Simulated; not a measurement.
**Li3Ga2Sb: one candidate of a structure search**

Aim: relax a trial structure of Li3Ga2Sb and see where it ends.

Method: DFT PBE, scalar-relativistic, plane waves, PAW.

2 further runs of the same task are left out: 1 that didn't finish, 1 set aside as unsound or not needed.

### 1 The starting structure

It takes space group P4/mmm (No. 123, tetragonal). The conventional cell has a = 3.102 Å, b = 3.102 Å, c = 13.159 Å, α = 90.00°, β = 90.00°, γ = 90.00°. Li (site symmetry 4mm) has 4 Ga at 3.10 Å and 4 Li at 3.10 Å and 4 Sb at 3.10 Å as nearest neighbours. Around Li (site symmetry 4/mmm) lie 4 Li at 3.10 Å and 8 Ga at 3.10 Å. Ga (site symmetry 4mm) has 8 Li at 3.10 Å and 4 Ga at 3.10 Å as nearest neighbours. Around Sb (site symmetry 4/mmm) lie 4 Sb at 3.10 Å and 8 Li at 3.10 Å.

As a file:

```cif
data_structure
_symmetry_space_group_name_H-M 'P4/mmm'
_symmetry_Int_Tables_number 123
_cell_length_a 3.1015
_cell_length_b 3.1015
_cell_length_c 13.1586
_cell_angle_alpha 90.000
_cell_angle_beta 90.000
_cell_angle_gamma 90.000
_cell_volume 126.58
loop_
_atom_site_label
_atom_site_type_symbol
_atom_site_symmetry_multiplicity
_atom_site_Wyckoff_symbol
_atom_site_fract_x
_atom_site_fract_y
_atom_site_fract_z
_atom_site_occupancy
Li1 Li 2 h 0.50000 0.50000 0.83333 1
Li2 Li 1 d 0.50000 0.50000 0.50000 1
Ga1 Ga 2 g 0.00000 0.00000 0.66667 1
Sb1 Sb 1 a 0.00000 0.00000 0.00000 1
```

Recipe of the guess: ordered superstructure of fcc (P4/mmm, No. 123). The dimensions are guesses.

### 2 Probe: one point on a coarse mesh

input.yaml

```yaml
crystal:
  lattice:
    - [3.10152212, 0.0, 0.0]
    - [0.0, 3.10152212, 0.0]
    - [0.0, 0.0, 13.15864395]
  atoms:
    - { symbol: Li, position: [0.5, 0.5, 0.83333333] }
    - { symbol: Li, position: [0.5, 0.5, 0.5] }
    - { symbol: Li, position: [0.5, 0.5, 0.16666667] }
    - { symbol: Ga, position: [0.0, 0.0, 0.66666667] }
    - { symbol: Ga, position: [0.0, 0.0, 0.33333333] }
    - { symbol: Sb, position: [0.0, 0.0, 0.0] }
basis:
  ecutwfc: 420
kpoints:
  mp_grid: { grid: [6, 6, 2] }
hamiltonian:
  xc: pbe
scf:
  occupations: { method: gaussian, width: 0.1 }
  lower_state_search: "off"
output:
  forces: true
  stress: true
  eigenvalues: true
```

Run with:

```bash
dft run input.yaml --threads 1 --pin off --max-ram 2048MiB --backend cpu --events-out ev --progress --plain --runs-dir out
```

The program printed (excerpt; [...] marks lines left out):

```text
Warning: RAYON_NUM_THREADS=1 ignored (pool sized by the plan → 1); use --threads N
[...]
Pseudopotentials: kind: paw
Pseudopotential: Li, paw, valence charge 3, recommended cutoff 420 eV (normal), Li.paw
Pseudopotential: Ga, paw, valence charge 13, recommended cutoff 420 eV (normal), Ga.paw
Pseudopotential: Sb, paw, valence charge 15, recommended cutoff 420 eV (normal), Sb.paw
Functional definition: PBE
[...]
Crystal: 6 atoms, lattice volume = 126.579 Å³
Basis set: ecut = 420 eV, 2475 PW (Γ), exchange–correlation on 48×48×180 points (8 copies of the dense FFT grid, shifted against one another)
Bands: 31, of which v1, the nominal top of the filled ones, is band 25 counted from 1 (24 counted from 0)
[...]
SCF converged after 13 iterations
Free energy (F): -14665.802258 eV
[...]
E sigma→0 (E₀):  -14665.787992 eV
Entropy (-TS):   -0.028532 eV (-4.755 meV/atom)
Fermi energy:    5.793567 eV
[...]
--- Forces (eV/Å), atoms counted from 1 ---
  atom   1  Li     0.00000000     0.00000000    -0.22415933
  atom   2  Li     0.00000000     0.00000000     0.00000000
  atom   3  Li     0.00000000     0.00000000     0.22415933
  atom   4  Ga     0.00000000     0.00000000    -0.10319271
  atom   5  Ga     0.00000000     0.00000000     0.10319271
  atom   6  Sb    -0.00000000    -0.00000000     0.00000000
[...]
--- Stress (GPa, compression-positive) ---
       -3.194126       0.000000       0.000000
        0.000000      -3.194126       0.000000
        0.000000       0.000000      -2.878105
  P = ⅓ Tr σ = -3.0888 GPa (-30.888 kbar)
--- Band table (eV; the first three rows and the last of 20) ---
[...]
```

It took 5.9 s on 1 thread of Arm Neoverse V1, shared host; peak memory 0.4 GiB.

From the probe: pressure -3.1 GPa, largest force 0.22 eV/Å, gap on this mesh none (metal). The relaxation goes to the converged mesh at once.

(Part 1 of 3 ends here.)
